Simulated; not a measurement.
**F2GeH2O: molecular dynamics**

Aim: follow the molecule's vibrations and see whether its bonds hold. The start is relaxed first. Runs: 100 steps of 0.5 fs at constant energy, with velocities drawn for 500 K; 40 steps of 4 fs at constant energy, with velocities drawn for 500 K; 100 steps of 0.5 fs at constant energy, with velocities drawn for 400 K. SMILES of the start: [OH][GeH]([F])[F].

Method: RKS PBE/def2-SVP.

### 1 Starting point

Bond lengths: Ge1–H2 1.550 Å, Ge1–O3 1.770 Å, O3–H4 1.010 Å, Ge1–F5 1.679 Å, Ge1–F6 1.679 Å. Angles: H2–Ge1–O3 109.4°, H2–Ge1–F5 109.5°, H2–Ge1–F6 109.5°, O3–Ge1–F5 109.5°, O3–Ge1–F6 109.5°, F5–Ge1–F6 109.5°, Ge1–O3–H4 109.5°.

As a file:

```xyz
6

Ge    0.0000    0.0000    0.0000
H     0.0000    0.0000    1.5500
O     1.6691    0.0000   -0.5894
H     1.9855   -0.9521   -0.7061
F    -0.7913    1.3709   -0.5594
F    -0.7913   -1.3709   -0.5594
```

### 2 Preparing the start

Contents of input.yaml:

```yaml
crystal:
  periodic: [false, false, false]
  atoms:
    - { symbol: Ge, position_ang: [0.0, 0.0, 0.0] }
    - { symbol: H, position_ang: [0.0, 0.0, 1.55] }
    - { symbol: O, position_ang: [1.6691, 0.0, -0.5894] }
    - { symbol: H, position_ang: [1.9855, -0.9521, -0.7061] }
    - { symbol: F, position_ang: [-0.7913, 1.3709, -0.5594] }
    - { symbol: F, position_ang: [-0.7913, -1.3709, -0.5594] }
basis:
  gaussian: { orbitals: def2-SVP }
hamiltonian:
  xc: pbe
relax:
  f_tol: 0.02
  max_steps: 40
output:
  orbitals: {}
```

Launch:

```sh
$ dft run input.yaml --threads 1 --pin off --max-ram 2048MiB --backend cpu --events-out ev --progress --plain --runs-dir out
```

Output, shortened:

```text
Warning: RAYON_NUM_THREADS=1 ignored (pool sized by the plan → 1); use --threads N
[...]
Functional definition: PBE
[...]
906 factors; their error is unknown
[...]
mean field -64004.96780841 eV, -2352.1391828336 hartree, gradient 5.6e-5 eV, S^2 0.000000; 0 other end points of the search recorded, 0 dependent functions left out
[...]
reference -64004.96783697 eV, -2352.1391838834 hartree; 30, 30 occupied and 54, 54 virtual orbitals, 906 factors
relax step   1: F+E_penalty+E_count = -64004.96780841 eV  Δ(F+E_penalty+E_count) = +0.000e0 eV  max|allowed force component| = 2.211e0 eV/Å  Δτ_max = 0.0000 Å  (25 SCF iters, accepted)
[...]
relax step   4: F+E_penalty+E_count = -64005.16254921 eV  Δ(F+E_penalty+E_count) = +4.293e-3 eV  max|allowed force component| = 9.487e-1 eV/Å  Δτ_max = 0.0907 Å  (29 SCF iters, rejected (line search))
[...]
relax step   7: F+E_penalty+E_count = -64005.20812090 eV  Δ(F+E_penalty+E_count) = -2.429e-2 eV  max|allowed force component| = 1.591e-1 eV/Å  Δτ_max = 0.1500 Å  (30 SCF iters, accepted)
[...]
relax step  10: F+E_penalty+E_count = -64005.23764565 eV  Δ(F+E_penalty+E_count) = -1.467e-2 eV  max|allowed force component| = 6.424e-2 eV/Å  Δτ_max = 0.0947 Å  (28 SCF iters, accepted)
[...]
relax step  12: F+E_penalty+E_count = -64005.24045574 eV  Δ(F+E_penalty+E_count) = -2.255e-3 eV  max|allowed force component| = 7.721e-2 eV/Å  Δτ_max = 0.0073 Å  (25 SCF iters, accepted)
[...]
relax step  13: F+E_penalty+E_count = -64005.24059494 eV  Δ(F+E_penalty+E_count) = -1.392e-4 eV  max|allowed force component| = 8.920e-3 eV/Å  Δτ_max = 0.0080 Å  (26 SCF iters, accepted)
906 factors; their error is unknown
[...]
mean field -64005.24059494 eV, -2352.1492075538 hartree, gradient 4.8e-5 eV, S^2 0.000000; 1 other end points of the search recorded, 0 dependent functions left out
[...]
reference -64005.24062312 eV, -2352.1492085893 hartree; 30, 30 occupied and 54, 54 virtual orbitals, 906 factors
Total energy: -64005.24062312 eV, -2352.1492085893 hartree
Atom 0 at     0.040866    -0.088227     0.141373 Å, force     0.008920    -0.001248    -0.002796 eV/Å
Atom 1 at    -0.141680     0.121236     1.647689 Å, force    -0.002152     0.000422     0.001692 eV/Å
Atom 2 at     1.750002    -0.325209    -0.238459 Å, force    -0.007839    -0.000237    -0.005204 eV/Å
Atom 3 at     1.893649    -0.466530    -1.194243 Å, force    -0.000902     0.001514     0.005136 eV/Å
Atom 4 at    -0.586151     1.255951    -0.779703 Å, force     0.001230    -0.001170     0.000486 eV/Å
Atom 5 at    -0.884686    -1.449321    -0.440958 Å, force     0.000743     0.000720     0.000687 eV/Å
Dipole moment:     0.205068    -0.011915     0.100101 e Å
```

Wall time 24 s (1 thread of AMD EPYC 7B13 (Zen 3), shared host); peak memory 0.14 GiB.

Relaxation path:

| step | energy from step 1 (eV) | largest force component (eV/Å) |
| --- | --- | --- |
| 1 | 0.0000 | 2.2106 |
| 2 | -0.1636 | 0.9836 |
| 3 | -0.1990 | 0.1835 |
| 4x | -0.1947 | 0.9487 |
| 5 | -0.2051 | 0.0591 |
| 6 | -0.2160 | 0.2771 |
| 7 | -0.2403 | 0.1591 |
| 8 | -0.2552 | 0.2277 |
| 9x | -0.2473 | 0.4998 |
| 10 | -0.2698 | 0.0642 |
| 11 | -0.2704 | 0.3385 |
| 12 | -0.2726 | 0.0772 |
| 13 | -0.2728 | 0.0089 |

Step 1 is the start. 2 steps were tried and not accepted (marked x).

After: Bond lengths: Ge1–H2 1.532 Å, Ge1–O3 1.767 Å, O3–H4 0.977 Å, Ge1–F5 1.746 Å, Ge1–F6 1.746 Å. Angles: H2–Ge1–O3 110.2°, H2–Ge1–F5 111.8°, H2–Ge1–F6 111.8°, O3–Ge1–F5 109.7°, O3–Ge1–F6 109.7°, F5–Ge1–F6 103.5°, Ge1–O3–H4 111.8°.

### 3 Run 1

100 steps of 0.5 fs at constant energy, with velocities drawn for 500 K, from the relaxed start. H is given a mass of 10 u.

Contents of input.yaml:

```yaml
crystal:
  periodic: [false, false, false]
  atoms:
    - { symbol: Ge, position_ang: [0.040866, -0.088227, 0.141373] }
    - { symbol: H, position_ang: [-0.14168, 0.121236, 1.647689] }
    - { symbol: O, position_ang: [1.750002, -0.325209, -0.238459] }
    - { symbol: H, position_ang: [1.893649, -0.46653, -1.194243] }
    - { symbol: F, position_ang: [-0.586151, 1.255951, -0.779703] }
    - { symbol: F, position_ang: [-0.884686, -1.449321, -0.440958] }
basis:
  gaussian: { orbitals: def2-SVP }
hamiltonian:
  xc: pbe
md:
  timestep: 0.5
  n_steps: 100
  ensemble: nve
  temperature: 500.0
  initial_velocities: maxwell_boltzmann
  seed: 98947
  masses: [{ species: H, mass: 10.0 }]
```

Launch:

```sh
$ dft run input.yaml --threads 1 --pin off --max-ram 2048MiB --backend cpu --events-out ev --progress --plain --runs-dir out
```

Output, shortened:

```text
Warning: RAYON_NUM_THREADS=1 ignored (pool sized by the plan → 1); use --threads N
[...]
[... 1 set-up line as earlier in the session ...]
[...]
906 factors; their error is unknown
[...]
mean field -64005.24061378 eV, -2352.1492082463 hartree, gradient 2.9e-5 eV, S^2 0.000000; 0 other end points of the search recorded, 0 dependent functions left out
[...]
reference -64005.24064192 eV, -2352.1492092802 hartree; 30, 30 occupied and 54, 54 virtual orbitals, 906 factors
md step     0: t =     0.00 fs  T =   500.0 K  F+E_penalty+E_count = -64005.24061378 eV  E_kin = 0.258520 eV  conserved = -64004.98209379 eV  (26 SCF iters)
[...]
md step    12: t =     6.00 fs  T =   328.3 K  F+E_penalty+E_count = -64005.15171912 eV  E_kin = 0.169729 eV  conserved = -64004.98199037 eV  (27 SCF iters)
[...]
md step    24: t =    12.00 fs  T =   172.5 K  F+E_penalty+E_count = -64005.07111847 eV  E_kin = 0.089185 eV  conserved = -64004.98193303 eV  (23 SCF iters)
[...]
md step    36: t =    18.00 fs  T =   251.5 K  F+E_penalty+E_count = -64005.11205581 eV  E_kin = 0.130034 eV  conserved = -64004.98202210 eV  (26 SCF iters)
[...]
md step    48: t =    24.00 fs  T =   251.4 K  F+E_penalty+E_count = -64005.11201209 eV  E_kin = 0.129976 eV  conserved = -64004.98203562 eV  (27 SCF iters)
md step    49: t =    24.50 fs  T =   241.6 K  F+E_penalty+E_count = -64005.10695075 eV  E_kin = 0.124921 eV  conserved = -64004.98203021 eV  (27 SCF iters)
md step    50: t =    25.00 fs  T =   230.7 K  F+E_penalty+E_count = -64005.10128552 eV  E_kin = 0.119261 eV  conserved = -64004.98202403 eV  (26 SCF iters)
```

### 4 More of the same log: dynamics from the start

Output, continued, shortened:

```text
md step    51: t =    25.50 fs  T =   218.7 K  F+E_penalty+E_count = -64005.09511297 eV  E_kin = 0.113096 eV  conserved = -64004.98201710 eV  (27 SCF iters)
[...]
md step    63: t =    31.50 fs  T =    79.2 K  F+E_penalty+E_count = -64005.02287004 eV  E_kin = 0.040925 eV  conserved = -64004.98194532 eV  (23 SCF iters)
[...]
md step    75: t =    37.50 fs  T =   123.6 K  F+E_penalty+E_count = -64005.04584836 eV  E_kin = 0.063904 eV  conserved = -64004.98194461 eV  (24 SCF iters)
[...]
md step    87: t =    43.50 fs  T =   335.8 K  F+E_penalty+E_count = -64005.15568441 eV  E_kin = 0.173639 eV  conserved = -64004.98204586 eV  (26 SCF iters)
[...]
md step    99: t =    49.50 fs  T =   355.8 K  F+E_penalty+E_count = -64005.16599332 eV  E_kin = 0.183939 eV  conserved = -64004.98205431 eV  (26 SCF iters)
[...]
md step   100: t =    50.00 fs  T =   342.9 K  F+E_penalty+E_count = -64005.15936138 eV  E_kin = 0.177316 eV  conserved = -64004.98204508 eV  (27 SCF iters)
Total energy: -64005.15938932 eV, -2352.1462233022 hartree
Atom 0 at     0.047658    -0.074928     0.144443 Å, force     0.444629    -0.328526    -1.012682 eV/Å
Atom 1 at    -0.075841     0.006871     1.618950 Å, force    -0.188095     0.305351     0.963077 eV/Å
Atom 2 at     1.793482    -0.298631    -0.205697 Å, force    -0.780004     0.071658     0.038276 eV/Å
Atom 3 at     1.898591    -0.508894    -1.151447 Å, force     0.162214    -0.009458    -0.176026 eV/Å
Atom 4 at    -0.642222     1.210450    -0.817306 Å, force     0.206363     0.145283     0.194968 eV/Å
Atom 5 at    -0.928454    -1.394546    -0.450081 Å, force     0.154892    -0.184308    -0.007612 eV/Å
Dipole moment:     0.216188    -0.008721     0.126248 e Å
```

It took 2.3 min on 1 thread of AMD EPYC 7B13 (Zen 3), shared host; peak memory 0.13 GiB.

### 5 What the atoms did

The trajectory, every 6 steps (energies from step 0):

| time (fs) | T (K) | potential energy change (meV/atom) | total energy change (meV/atom) |
| --- | --- | --- | --- |
| 0.0 | 500 | 0.0 | 0.00 |
| 3.0 | 448 | 4.5 | 0.00 |
| 6.0 | 328 | 14.8 | 0.02 |
| 9.0 | 217 | 24.4 | 0.03 |
| 12.0 | 172 | 28.2 | 0.03 |
| 15.0 | 199 | 26.0 | 0.02 |
| 18.0 | 251 | 21.4 | 0.01 |
| 21.0 | 279 | 19.1 | 0.01 |
| 24.0 | 251 | 21.4 | 0.01 |
| 27.0 | 179 | 27.7 | 0.02 |
| 30.0 | 104 | 34.1 | 0.02 |
| 33.0 | 67 | 37.3 | 0.03 |
| 36.0 | 89 | 35.4 | 0.03 |
| 39.0 | 171 | 28.4 | 0.02 |
| 42.0 | 285 | 18.6 | 0.01 |
| 45.0 | 372 | 11.0 | 0.00 |
| 48.0 | 383 | 10.1 | 0.00 |
| 50.0 | 343 | 13.5 | 0.01 |

time (fs), T (K) and a bar:
```
      0.0        500 ##############################
      2.0        476 ############################
      4.5        392 #######################
      6.5        307 #################
      8.5        231 ###########
     11.0        178 ########
     13.0        175 #######
     15.0        199 #########
     17.5        243 ############
     19.5        271 ##############
     21.5        278 ###############
     24.0        251 #############
     26.0        206 ##########
     28.5        139 #####
     30.5         95 ##
     32.5         70 
     35.0         75 
     37.0        111 ###
     39.0        171 #######
     41.5        266 ##############
     43.5        336 ###################
     45.5        380 ######################
     48.0        383 ######################
     50.0        343 ###################
```

### 6 Positions and forces

Extended XYZ, with forces in eV/Å:

```xyz
6
time_fs=6.0 T=328 dE=0.0889
Ge    0.032   -0.076    0.158    1.418   -0.683   -1.657
H    -0.136    0.070    1.603   -0.127    0.255    1.372
O     1.772   -0.332   -0.259   -0.838    0.219    0.683
H     1.936   -0.482   -1.205   -0.149   -0.007   -0.242
F    -0.595    1.224   -0.793   -0.152    0.468   -0.129
F    -0.884   -1.424   -0.444   -0.152   -0.252   -0.027
6
time_fs=12.5 T=173 dE=0.1694
Ge    0.029   -0.066    0.167    1.851   -0.947   -2.122
H    -0.135    0.025    1.606   -0.129    0.337    1.644
O     1.777   -0.334   -0.268   -0.826    0.171    0.160
H     1.975   -0.499   -1.221   -0.445    0.149    0.512
F    -0.607    1.200   -0.810   -0.203    0.734   -0.148
F    -0.887   -1.401   -0.448   -0.248   -0.445   -0.046
6
time_fs=19.0 T=266 dE=0.1213
Ge    0.036   -0.062    0.166    1.139   -0.785   -0.977
H    -0.138   -0.007    1.669    0.045    0.310    0.274
O     1.762   -0.332   -0.272   -0.325    0.091   -0.057
H     1.996   -0.510   -1.219   -0.585    0.214    0.710
F    -0.623    1.190   -0.831   -0.070    0.622    0.055
F    -0.895   -1.388   -0.453   -0.204   -0.452   -0.006
6
time_fs=25.0 T=231 dE=0.1393
Ge    0.048   -0.061    0.159   -0.123   -0.500    0.033
H    -0.139   -0.025    1.740    0.197    0.297   -0.948
O     1.740   -0.328   -0.275    0.165    0.147    0.597
H     1.996   -0.513   -1.195   -0.368    0.061   -0.134
F    -0.639    1.192   -0.848    0.169    0.286    0.366
F    -0.906   -1.384   -0.457   -0.039   -0.291    0.086
6
time_fs=31.0 T=86 dE=0.2141
Ge    0.060   -0.064    0.152   -1.471   -0.211    0.555
H    -0.134   -0.034    1.779    0.250    0.291   -1.498
O     1.722   -0.320   -0.266    0.844    0.093    0.697
H     1.982   -0.514   -1.173   -0.179   -0.032   -0.545
F    -0.652    1.200   -0.859    0.396   -0.054    0.622
F    -0.918   -1.385   -0.460    0.160   -0.087    0.169
6
time_fs=37.5 T=124 dE=0.1948
Ge    0.065   -0.067    0.148   -2.067   -0.040    0.594
H    -0.119   -0.031    1.765    0.185    0.283   -1.376
O     1.724   -0.311   -0.242    1.308   -0.125   -0.183
H     1.960   -0.515   -1.168   -0.229    0.088    0.077
F    -0.659    1.208   -0.858    0.507   -0.239    0.702
F    -0.927   -1.389   -0.460    0.295    0.034    0.186
6
time_fs=44.0 T=350 dE=0.0776
Ge    0.058   -0.071    0.146   -1.045   -0.119   -0.052
H    -0.097   -0.017    1.698    0.014    0.280   -0.473
O     1.755   -0.304   -0.220    0.391   -0.070   -0.267
H     1.929   -0.513   -1.161   -0.071    0.082    0.136
F    -0.654    1.210   -0.842    0.429   -0.157    0.541
F    -0.931   -1.391   -0.456    0.282   -0.015    0.115
6
time_fs=50.0 T=343 dE=0.0813
Ge    0.048   -0.075    0.144    0.445   -0.329   -1.013
H    -0.076    0.007    1.619   -0.188    0.305    0.963
O     1.794   -0.299   -0.206   -0.780    0.072    0.038
H     1.899   -0.509   -1.151    0.162   -0.009   -0.176
F    -0.642    1.210   -0.817    0.206    0.145    0.195
F    -0.928   -1.395   -0.450    0.155   -0.184   -0.008
```

Reading of run 1. The temperature starts at 500 K and averages 211 K in the second half, where it ranges from 67 to 389 K; a mean near half the start is what vibrations about a minimum give, since they share energy equally between motion and strain. The total energy strays from its start by at most 0.03 meV/atom, 0.1 % of the mean kinetic energy, so a step of 0.5 fs is short enough over this time. No bond forms or breaks.

### 7 Run 2

40 steps of 4 fs at constant energy, with velocities drawn for 500 K, starting from the last frame of an earlier run, with new velocities.

Contents of input.yaml:

```yaml
crystal:
  periodic: [false, false, false]
  atoms:
    - { symbol: Ge, position_ang: [0.047658, -0.074928, 0.144443] }
    - { symbol: H, position_ang: [-0.075841, 0.006871, 1.61895] }
    - { symbol: O, position_ang: [1.793482, -0.298631, -0.205697] }
    - { symbol: H, position_ang: [1.898591, -0.508894, -1.151447] }
    - { symbol: F, position_ang: [-0.642222, 1.21045, -0.817306] }
    - { symbol: F, position_ang: [-0.928454, -1.394546, -0.450081] }
basis:
  gaussian: { orbitals: def2-SVP }
hamiltonian:
  xc: pbe
md:
  timestep: 4.0
  n_steps: 40
  ensemble: nve
  temperature: 500.0
  initial_velocities: maxwell_boltzmann
  seed: 50350
```

Launch:

```sh
$ dft run input.yaml --threads 1 --pin off --max-ram 2048MiB --backend cpu --events-out ev --progress --plain --runs-dir out
```

Output, shortened:

```text
Warning: RAYON_NUM_THREADS=1 ignored (pool sized by the plan → 1); use --threads N
[...]
[... 1 set-up line as earlier in the session ...]
[...]
906 factors; their error is unknown
[...]
mean field -64005.15937312 eV, -2352.1462227069 hartree, gradient 4.6e-5 eV, S^2 0.000000; 0 other end points of the search recorded, 0 dependent functions left out
[...]
reference -64005.15940106 eV, -2352.1462237338 hartree; 30, 30 occupied and 54, 54 virtual orbitals, 906 factors
md step     0: t =     0.00 fs  T =   500.0 K  F+E_penalty+E_count = -64005.15937312 eV  E_kin = 0.258520 eV  conserved = -64004.90085312 eV  (25 SCF iters)
[...]
md step    10: t =    40.00 fs  T = 62107.3 K  F+E_penalty+E_count = -63997.28569204 eV  E_kin = 32.111960 eV  conserved = -63965.17373185 eV  (36 SCF iters)
[...]
md step    20: t =    80.00 fs  T = 62412.9 K  F+E_penalty+E_count = -63997.45548243 eV  E_kin = 32.269950 eV  conserved = -63965.18553203 eV  (38 SCF iters)
[...]
md step    39: t =   156.00 fs  T = 62391.7 K  F+E_penalty+E_count = -63997.44373775 eV  E_kin = 32.259019 eV  conserved = -63965.18471896 eV  (42 SCF iters)
[...]
md step    40: t =   160.00 fs  T = 62376.0 K  F+E_penalty+E_count = -63997.42114808 eV  E_kin = 32.250884 eV  conserved = -63965.17026414 eV  (169 SCF iters)
Total energy: -63997.42119428 eV, -2351.8618498796 hartree
Atom 0 at    -0.553981     0.152430     0.577357 Å, force     1.761021     0.259857    -0.942739 eV/Å
Atom 1 at    -2.039926    -0.254791     0.143196 Å, force     1.020377     0.198350    -0.198878 eV/Å
Atom 2 at    -0.186875     0.375183     2.223945 Å, force    -0.359522     0.427343     1.792162 eV/Å
Atom 3 at    25.149350   -38.108268  -101.612411 Å, force    -0.000001     0.000001     0.000004 eV/Å
Atom 4 at     0.401597     1.407621    -0.308242 Å, force    -1.364070    -0.920016     0.080617 eV/Å
Atom 5 at     0.866060    -1.019535     0.748254 Å, force    -1.057806     0.034466    -0.731165 eV/Å
Dipole moment:     0.890323    -2.590957    -6.883300 e Å
```

Wall time 68 s (1 thread of AMD EPYC 7B13 (Zen 3), shared host); peak memory 0.16 GiB.

### 8 The trajectory

The trajectory, every 3 steps (energies from step 0):

| time (fs) | T (K) | potential energy change (meV/atom) | total energy change (meV/atom) |
| --- | --- | --- | --- |
| 0.0 | 500 | 0.0 | 0.00 |
| 12.0 | 743 | 38.1 | 59.08 |
| 24.0 | 63417 | 1202.0 | 6623.76 |
| 36.0 | 62557 | 1272.9 | 6620.62 |
| 48.0 | 61489 | 1366.1 | 6621.75 |
| 60.0 | 61763 | 1342.7 | 6621.92 |
| 72.0 | 61694 | 1350.9 | 6624.19 |
| 84.0 | 62453 | 1282.1 | 6620.80 |
| 96.0 | 62848 | 1247.6 | 6620.26 |
| 108.0 | 62354 | 1290.1 | 6620.29 |
| 120.0 | 62145 | 1309.3 | 6621.49 |
| 132.0 | 62366 | 1290.4 | 6621.64 |
| 144.0 | 62266 | 1297.7 | 6620.24 |
| 156.0 | 62392 | 1285.9 | 6619.36 |
| 160.0 | 62376 | 1289.7 | 6621.76 |

time (fs), T (K) and a bar:
```
      0.0        500 
      8.0        296 
     12.0        743 
     20.0      64268 ##############################
     28.0      63211 ##############################
     36.0      62557 #############################
     40.0      62107 #############################
     48.0      61489 #############################
     56.0      61557 #############################
     64.0      61907 #############################
     68.0      61742 #############################
     76.0      62089 #############################
     84.0      62453 #############################
     92.0      62685 #############################
     96.0      62848 #############################
    104.0      62621 #############################
    112.0      62094 #############################
    120.0      62145 #############################
    124.0      62377 #############################
    132.0      62366 #############################
    140.0      62224 #############################
    148.0      62317 #############################
    152.0      62380 #############################
    160.0      62376 #############################
```

Bonds that form or break, judged by distance (formed within 1.15 times the sum of covalent radii and held on average over 12 fs, broken when stretched by half; pairs already stretched at the start don't count as bonds):

| time (fs) | bond | event |
| --- | --- | --- |
| 20.0 | O3–H4 | breaks |

Reading of run 2. The temperature runs away to 64268 K: the integration has become unstable, and nothing after that is physical.

### 9 Run 3

100 steps of 0.5 fs at constant energy, with velocities drawn for 400 K, starting from the last frame of an earlier run, with new velocities.

Edit input.yaml of step 7 so:

```diff
@@ -14,7 +14,7 @@
 md:
-  timestep: 4.0
-  n_steps: 40
+  timestep: 0.5
+  n_steps: 100
   ensemble: nve
-  temperature: 500.0
+  temperature: 400.0
   initial_velocities: maxwell_boltzmann
-  seed: 50350
+  seed: 140229
```

Launch:

```sh
$ dft run input.yaml --threads 1 --pin off --max-ram 2048MiB --backend cpu --events-out ev --progress --plain --runs-dir out
```

Output, shortened:

```text
Warning: RAYON_NUM_THREADS=1 ignored (pool sized by the plan → 1); use --threads N
[...]
[... 1 set-up line as earlier in the session ...]
[...]
906 factors; their error is unknown
[...]
mean field -64005.15937312 eV, -2352.1462227069 hartree, gradient 4.6e-5 eV, S^2 0.000000; 0 other end points of the search recorded, 0 dependent functions left out
[...]
reference -64005.15940106 eV, -2352.1462237338 hartree; 30, 30 occupied and 54, 54 virtual orbitals, 906 factors
md step     0: t =     0.00 fs  T =   400.0 K  F+E_penalty+E_count = -64005.15937312 eV  E_kin = 0.206816 eV  conserved = -64004.95255712 eV  (25 SCF iters)
[...]
md step    12: t =     6.00 fs  T =   403.2 K  F+E_penalty+E_count = -64005.16111366 eV  E_kin = 0.208487 eV  conserved = -64004.95262625 eV  (26 SCF iters)
[...]
md step    24: t =    12.00 fs  T =   212.5 K  F+E_penalty+E_count = -64005.06174796 eV  E_kin = 0.109873 eV  conserved = -64004.95187466 eV  (27 SCF iters)
[...]
md step    36: t =    18.00 fs  T =   214.7 K  F+E_penalty+E_count = -64005.06249312 eV  E_kin = 0.111004 eV  conserved = -64004.95148888 eV  (26 SCF iters)
[...]
md step    48: t =    24.00 fs  T =   258.4 K  F+E_penalty+E_count = -64005.08546624 eV  E_kin = 0.133600 eV  conserved = -64004.95186664 eV  (25 SCF iters)
md step    49: t =    24.50 fs  T =   222.4 K  F+E_penalty+E_count = -64005.06674740 eV  E_kin = 0.115003 eV  conserved = -64004.95174487 eV  (25 SCF iters)
```

(Part 1 of 2 ends here.)
